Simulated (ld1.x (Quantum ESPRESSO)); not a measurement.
# An ultrasoft potential for H, from input to tests

Task: generate the file, and judge it by its errors in other configurations, its logarithmic derivatives, its ghosts and its cutoff.

Method: ld1.x (Quantum ESPRESSO) 7.5, PBEsol, scalar-relativistic.

### 1 The design

Typed settings, in words:

* element: hydrogen (H, Z = 1)
* type: ultrasoft
* frozen core: none
* valence charge: 1
* reference configuration: 1s1
* partial waves: 1s (bound): rcut 1.35, rcutus 1.65 bohr; 1s channel at 4.8 Ry: rcut 1.35, rcutus 1.65 bohr; 2p channel at 0.05 Ry: rcut 1.05, rcutus 1.35 bohr
* local potential: all-electron potential smoothed inside 1.00 bohr (lloc = -1)
* core correction: not asked for
* augmentation charge: built from norm-conserving waves at rcut, not smoothed further

The outer shells as boxes (Hund's rule for the drawing; the calculation is spin-unpolarised):

```
1s [↑ ]
```

The nodes and maxima of the atom's own shells, from an earlier all-electron run, set the scale for the radii.

All-electron outer shells of the reference configuration (PBEsol, scalar-relativistic, ld1.x):

```
shell  level (eV)  outermost node (bohr)  outermost maximum (bohr)
   1s       -6.33                      –                      1.05
```

### 2 The generation run

H.in reads:

```
 &input
   title='H', zed=1., rel=1, dft='PBESOL', iswitch=3,
   config='1s1 2p-2',
   nld=2, rlderiv=1.80, eminld=-2.0, emaxld=5.0, deld=0.02
 /
 &inputp
   pseudotype=3, tm=.true., lloc=-1, rcloc=1.00,
   nlcc=.false.,
   file_pseudopw='H.UPF', file_wfcaegen='ae.wfc', file_wfcncgen='nc.wfc', file_beta='beta', file_chi='chi', file_wfcusgen='us.wfc'
 /
3
1S  1  0   1.00   0.00  1.35  1.65  0.0
1S  1  0   0.00   4.80  1.35  1.65  0.0
2P  2  1  -2.00   0.05  1.05  1.35  0.0
 &test
   configts(1)='1s1'
 /
```

On the command line:

```console
$ ld1.x < H.in > H.out
```

Output in H.out (without the banner and most projector matrices):

```text
     Program LD1 v.7.5

     !!!!!!!!!!!!!!!!!!! WARNING !!!!!!!!!!!!!!!!!!!!!!!
     Message from routine ld1_readin:
     US requires at least two energies per channel 2P
     !!!!!!!!!!!!!!!!!!!!!!!!!!!!!!!!!!!!!!!!!!!!!!!!!!!
     --------------------------- All-electron run ----------------------------

     H
     scalar relativistic calculation

     atomic number is  1.00
     dft =PBESOL   lsd =0 sic =0 latt =0  beta=0.20 tr2=1.0E-14
     Exchange-correlation= PBESOL
                           (   1   4  10   8   0   0   0)
     mesh = 929 r(mesh) =  99.48432 a.u. xmin = -7.00 dx = 0.01250
     1 Ry =  13.60569312 eV, c = 137.03599908

     n l     nl                  e(Ry)          e(Ha)          e(eV)
     1 0     1S 1( 1.00)        -0.4654        -0.2327        -6.3320

     final scf error:  8.6E-15 reached in  12 iterations

     Etot =      -0.900064 Ry,      -0.450032 Ha,     -12.246000 eV

     Ekin =       0.871458 Ry,       0.435729 Ha,      11.856796 eV
     Encl =      -1.865461 Ry,      -0.932731 Ha,     -25.380892 eV
     Eh   =       0.573310 Ry,       0.286655 Ha,       7.800273 eV
     Exc  =      -0.479371 Ry,      -0.239686 Ha,      -6.522177 eV

     normalization and overlap integrals

     s(1S/1S) =  1.000000  <r> =   1.6518  <r2> =    3.7265  r(max) =   1.0513

     ------------------------ End of All-electron run ------------------------

     --------------------- Generating US pseudopotential ---------------------

      Generating local potential from pseudized AE potential:
      Matching radius rcloc =   1.0000

      Local pseudo, rcloc= 1.000 Estimated cut-off energy=    22.91 Ry

      Wfc   1S  rcut= 1.350  Using Troullier-Martins method
      Wfc-us  1S rcutus= 1.649  Estimated cut-off energy=    17.10 Ry

      Wfc   1S  rcut= 1.350  Using Troullier-Martins method
      Wfc-us  1S rcutus= 1.649  Estimated cut-off energy=    15.62 Ry

      Wfc   2P  rcut= 1.051  Using Troullier-Martins method
      Wfc-us  2P rcutus= 1.350  Estimated cut-off energy=    37.68 Ry

     ------------------- End of pseudopotential generation -------------------

     [... the all-electron block is printed once more ...]


     Computing logarithmic derivative in   1.81080
     Computing logarithmic derivative in   1.81080
     Computing the partial wave expansion
     R is outside the sphere for l=    0 j= 0.00
     R is outside the sphere for l=    0 j= 0.00
     R is outside the sphere for l=    1 j= 0.00

     ---------------------- Testing the pseudopotential ----------------------

     H
     scalar relativistic calculation

     atomic number is  1.00   valence charge is  1.00
     dft =PBESOL   lsd =0 sic =0 latt =0  beta=0.20 tr2=1.0E-14
     mesh = 929 r(mesh) =  99.48432 xmin = -7.00 dx = 0.01250

     n l     nl             e AE (Ry)        e PS (Ry)    De AE-PS (Ry)
     1 0     1S   1( 1.00)       -0.46539       -0.46539        0.00000

     eps = 1.6E-16  iter =  3

     Etot =      -0.900064 Ry,      -0.450032 Ha,     -12.246000 eV
     Etotps =    -0.898675 Ry,      -0.449338 Ha,     -12.227097 eV

     Ekin =       0.680424 Ry,       0.340212 Ha,       9.257639 eV
     Encl =      -1.653295 Ry,      -0.826647 Ha,     -22.494223 eV
     Ehrt =       0.571662 Ry,       0.285831 Ha,       7.777860 eV
     Ecxc =      -0.477582 Ry,      -0.238791 Ha,      -6.497831 eV
     Epseu=      -0.019885 Ry,      -0.009942 Ha,      -0.270543 eV

     ---------------------- End of pseudopotential test ----------------------
```

It took 0.3 s on 1 thread of Neoverse-V1, shared host. (Generation and the later configuration tests together.)

All-electron and pseudo partial waves u(r) = r·R(r), from the program's wave files:

```
r (bohr)   1s AE   1s PS
   0.082  0.1420  0.0894
   0.165  0.2629  0.1780
   0.248  0.3635  0.2630
   0.330  0.4454  0.3419
   0.413  0.5131  0.4151
   0.495  0.5667  0.4798
   0.578  0.6096  0.5369
   0.660  0.6420  0.5843
   0.742  0.6661  0.6227
   0.825  0.6831  0.6526
   0.908  0.6937  0.6739
   0.990  0.6989  0.6871
   1.072  0.6997  0.6935
   1.155  0.6965  0.6940
   1.238  0.6901  0.6895
   1.320  0.6811  0.6812
   1.402  0.6698  0.6701
   1.485  0.6565  0.6566
   1.568  0.6416  0.6417
   1.650  0.6258  0.6258
   1.733  0.6088  0.6088
   1.815  0.5912  0.5912
   1.898  0.5730  0.5730
   1.980  0.5546  0.5546
   2.062  0.5360  0.5360
   2.145  0.5171  0.5171
```

### 3 Configuration tests

H.test.in reads:

```
 &input
   title='H', zed=1., rel=1, dft='PBESOL', iswitch=2,
   config='1s1 2p-2'
 /
 &test
   file_pseudo='H.UPF', nconf=2,
   configts(1)='1s1',
   configts(2)='1s0.5'
 /
```

On the command line:

```console
$ ld1.x < H.test.in > H.test.out
```

H.test.out, the pseudopotential blocks (excerpt; [...] marks lines left out):

```text
     ---------------------- Testing the pseudopotential ----------------------

     H
     scalar relativistic calculation

     atomic number is  1.00   valence charge is  1.00
     dft =PBESOL   lsd =0 sic =0 latt =0  beta=0.20 tr2=1.0E-14
     mesh = 929 r(mesh) =  99.48432 xmin = -7.00 dx = 0.01250

     n l     nl             e AE (Ry)        e PS (Ry)    De AE-PS (Ry)
     1 0     1S   1( 1.00)       -0.46539       -0.46539        0.00000

     eps = 1.6E-16  iter =  3

     Etot =      -0.900064 Ry,      -0.450032 Ha,     -12.246000 eV
     Etotps =    -0.898675 Ry,      -0.449338 Ha,     -12.227097 eV

     Ekin =       0.680424 Ry,       0.340212 Ha,       9.257639 eV
     Encl =      -1.653295 Ry,      -0.826647 Ha,     -22.494223 eV
     Ehrt =       0.571662 Ry,       0.285831 Ha,       7.777860 eV
     Ecxc =      -0.477582 Ry,      -0.238791 Ha,      -6.497831 eV
     Epseu=      -0.019885 Ry,      -0.009942 Ha,      -0.270543 eV

     ---------------------- End of pseudopotential test ----------------------

     ---------------------- Testing the pseudopotential ----------------------

     H
     [...]
     n l     nl             e AE (Ry)        e PS (Ry)    De AE-PS (Ry)
     1 0     1S   1( 0.50)       -0.91309       -0.90789       -0.00519  !

     eps = 2.6E-15  iter = 14

     Etot =      -0.557674 Ry,      -0.278837 Ha,      -7.587536 eV
     Etotps =    -0.558195 Ry,      -0.279097 Ha,      -7.594628 eV
     dEtot_ae =       0.342391 Ry
     dEtot_ps =       0.340480 Ry,   Delta E=       0.001911 Ry

     [...]
     ---------------------- End of pseudopotential test ----------------------
```

Excitation and ionisation energies from 1s1, with the error of the potential.

```csv
valence configuration,charge,ΔE all-electron (eV),error AE − PS (meV)
1s0.5,+0.5,4.658,+26
```

### 4 Logarithmic derivatives

Taken from the files of the generation run. The phase is arctan(r·u′/u) with u = r·R, unwrapped, with energies in Ry. A pole is an energy at which the radial function vanishes at the test radius. The pseudo phase is shifted by a multiple of π to meet the all-electron one at the reference energy. Levels narrower than the energy grid can be missing from the poles. The last column is the largest difference on the grid between −1 and +1 Ry.

| channel | radius (bohr) | reference (Ry) | poles AE | poles PS | window around the reference with phases within 0.05 rad (Ry) | largest difference near zero (rad) |
| --- | --- | --- | --- | --- | --- | --- |
| s | 1.81 | -0.47 | 0.66 | 0.47 | below 0.3 | 0.089 |
| p | 1.81 | 0.05 | 4.72 | 4.78 | the whole range | 0.000 |

Phases (rad) along the scan:

```csv
E (Ry),s AE,s PS,p AE,p PS
-2.00,1.077,1.041,1.218,1.218
-1.52,0.934,0.893,1.181,1.181
-1.04,0.595,0.554,1.132,1.133
-0.56,-0.353,-0.356,1.064,1.064
-0.08,-1.187,-1.211,0.962,0.962
0.40,-1.484,-1.541,0.793,0.793
0.88,-1.627,-1.716,0.487,0.487
1.36,-1.726,-1.856,-0.048,-0.046
1.84,-1.812,-2.007,-0.652,-0.649
2.32,-1.908,-2.214,-1.038,-1.034
2.80,-2.036,-2.543,-1.249,-1.246
3.28,-2.238,-3.054,-1.375,-1.371
3.76,-2.611,-3.599,-1.459,-1.455
4.24,-3.246,-3.966,-1.521,-1.516
4.72,-3.843,-4.181,-1.571,-1.565
```

### 5 Plane-wave convergence, by spherical Bessel functions

A separate test, outside the generator: the pseudo-atom's Hamiltonian at the reference potential is diagonalised in spherical Bessel functions j_l(qr) that vanish at 20 bohr, with q² up to the cutoff.

Even at 400 Ry an occupied level stays 458 mRy from its reference, so no cutoffs are read; the levels have long settled, so the basis size isn't the cause: the level found isn't the valence state, or the test fails for this file. The basis also finds an s level at -3.96 Ry, below the valence levels, which may be a ghost. The ghost test is not conclusive.

### 6 Outcome

| quantity | value |
| --- | --- |
| cutoffs | not determined |
| bound ghosts | not determined |
| largest test error (AE − PS) | +26 meV, for 1s0.5 |
| largest phase difference near zero energy, channels read | 0.089 rad |
| lowest eigenvalue of the overlap (Bessel basis) | 0.358 (s) |

**Reading.** The worst unpolarised test, 1s0.5, is off by 26 meV on 4.7 eV; by total energies transferability rates as fair. Even at 400 Ry an occupied level stays 458 mRy from its reference, so no cutoffs are read; the levels have long settled, so the basis size isn't the cause: the level found isn't the valence state, or the test fails for this file. The basis also finds an s level at -3.96 Ry, below the valence levels, which may be a ghost. Ghosts could not be judged. Of the channels read, s scatters worst near zero energy, by up to 0.09 rad. These are tests on the free atom; a crystal test is still owed.
